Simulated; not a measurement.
This script for harmonic frequencies at the relaxed geometry of C₃H₄OSi, SMILES C=C=C1O[SiH2]1 with the program, Python API holds a mistake.

The script, `freq_c3h4osi.py`:
```python
import dft as az
from ase import Atoms
from ase.thermochemistry import IdealGasThermo
import numpy as np

GEOMETRY = '''
C     0.87120    1.47170   -1.15420
C     0.30060    0.37830   -0.80800
C    -0.25390   -0.75220   -0.48360
O    -1.39870   -0.68270    0.07770
Si   -0.45630   -1.34550    1.19530
H     0.26370    2.45350   -1.04670
H     1.82820    1.56000   -1.62550
H    -0.75810   -2.75040    1.43240
H    -0.30820   -0.37900    2.39550
'''

system = az.Crystal.molecule()
for line in GEOMETRY.strip().splitlines():
    symbol, *xyz = line.split()
    system = system.atom(symbol, [float(v) for v in xyz])

setup = system.calculation().basis(gaussian='cc-pVDZ').functional('cam_b3lyp')
symbols = [site.symbol for site in system.cartesian_sites]
start = np.array([site.position_ang for site in system.cartesian_sites], dtype=float)
r = setup.relax(force_tolerance=0.003, max_steps=30).run(threads=1).report
end = np.array(r['positions_ang'])

print('final positions (A) and the move of each atom')
for symbol, xyz, old in zip(symbols, end, start):
    print(f'{symbol:2s} {xyz[0]:10.5f} {xyz[1]:10.5f} {xyz[2]:10.5f}   {np.linalg.norm(xyz - old):7.4f}')

minimum = az.Crystal.molecule()
for symbol, place in zip(symbols, end):
    minimum = minimum.atom(symbol, place.tolist())
vibrating = (
    minimum.calculation()
    .basis(gaussian='cc-pVDZ')
    .functional('cam_b3lyp')
    .phonons(temperatures=(298.15, 498.15, 100))
)
vib = vibrating.report['vibrations']
sums = vib['harmonic_sums']
modes = [m['omega_inv_cm'] for m in sums['modes_at_gamma'] if m['rigid_motion'] == 'no']
for number, w in enumerate(modes, start=1):
    print(f'mode {number:2d} {w:9.1f} 1/cm {w / 8065.544 * 1000:8.2f} meV')
print('imaginary modes:', sum(w < 0 for w in modes), ' zero-point energy:', round(sums['zero_point_energy_ev'], 4), 'eV')
gas = IdealGasThermo(vib_energies=[w / 8065.544 for w in modes if w > 0], geometry='linear' if len(modes) == 3 * len(symbols) - 5 else 'nonlinear',
                     atoms=Atoms(symbols, positions=end), symmetrynumber=1, spin=0.0)
print(f'H(298 K) - E = {gas.get_enthalpy(298.15, verbose=False):.4f} eV')
print(f'S(298 K, 1 bar) = {96485.33 * gas.get_entropy(298.15, 1e5, verbose=False):.1f} J/(mol K) with symmetry number 1')
```

Running `python freq_c3h4osi.py` prints:
```text
final positions (A) and the move of each atom
C     0.97843    1.57003   -1.38049    0.2690
C     0.33774    0.68156   -0.66306    0.3382
C    -0.25554   -0.20208    0.07841    0.7864
O    -1.54368   -0.79692    0.01220    0.1958
Si   -0.64058   -1.40407    1.35591    0.2514
H     0.91167    2.63904   -1.15672    0.6829
H     1.59710    1.27536   -2.23357    0.7101
H    -0.19156   -2.81401    1.26727    0.5935
H    -1.10508   -0.99521    2.70296    1.0532
Traceback (most recent call last):
  File "freq_c3h4osi.py", line 42, in <module>
    vib = vibrating.report['vibrations']
          ^^^^^^^^^^^^^^^^
AttributeError: 'Calculation' object has no attribute 'report'
```

Why does it end like this?

The fault: the calculation is never run. The cap on steps that the faulty run carried goes too. The change:

```diff
--- before
+++ after
@@ -25,3 +25,3 @@
 start = np.array([site.position_ang for site in system.cartesian_sites], dtype=float)
-r = setup.relax(force_tolerance=0.003, max_steps=30).run(threads=1).report
+r = setup.relax(force_tolerance=0.003).run(threads=1).report
 end = np.array(r['positions_ang'])
@@ -41,3 +41,3 @@
 )
-vib = vibrating.report['vibrations']
+vib = vibrating.run(threads=1).report['vibrations']
 sums = vib['harmonic_sums']
```

With that change:

```console
$ python freq_c3h4osi.py
final positions (A) and the move of each atom
C     0.97843    1.57003   -1.38049    0.2690
C     0.33774    0.68156   -0.66306    0.3382
C    -0.25554   -0.20208    0.07841    0.7864
O    -1.54368   -0.79692    0.01220    0.1958
Si   -0.64058   -1.40407    1.35591    0.2514
H     0.91167    2.63904   -1.15672    0.6829
H     1.59710    1.27536   -2.23357    0.7101
H    -0.19156   -2.81401    1.26727    0.5935
H    -1.10508   -0.99521    2.70296    1.0532
mode  1     175.4 1/cm    21.75 meV
mode  2     187.5 1/cm    23.25 meV
mode  3     331.0 1/cm    41.03 meV
mode  4     496.2 1/cm    61.52 meV
mode  5     549.2 1/cm    68.09 meV
mode  6     626.4 1/cm    77.66 meV
mode  7     629.8 1/cm    78.08 meV
mode  8     638.1 1/cm    79.11 meV
mode  9     664.2 1/cm    82.35 meV
mode 10     763.3 1/cm    94.64 meV
mode 11     912.0 1/cm   113.08 meV
mode 12     942.7 1/cm   116.88 meV
mode 13     997.7 1/cm   123.70 meV
mode 14    1024.7 1/cm   127.04 meV
mode 15    1331.6 1/cm   165.10 meV
mode 16    1504.9 1/cm   186.59 meV
mode 17    2131.1 1/cm   264.22 meV
mode 18    2271.7 1/cm   281.65 meV
mode 19    2292.3 1/cm   284.21 meV
mode 20    3135.6 1/cm   388.77 meV
mode 21    3222.6 1/cm   399.55 meV
imaginary modes: 0  zero-point energy: 1.5391 eV
H(298 K) - E = 1.7184 eV
S(298 K, 1 bar) = 311.8 J/(mol K) with symmetry number 1
```

The frequencies are harmonic and unscaled, in a modest basis. The result belongs to the one conformer reached from this start, and soft torsions count as harmonic oscillators. The entropy takes a symmetry number of 1; a symmetric molecule's is lower by R ln(sigma). The whole script took 3.4 min on 1 thread of Arm Neoverse V2 (shared host), peak memory 0.34 GiB.

(Lines on the test bed's own set-up are left out of the output.)
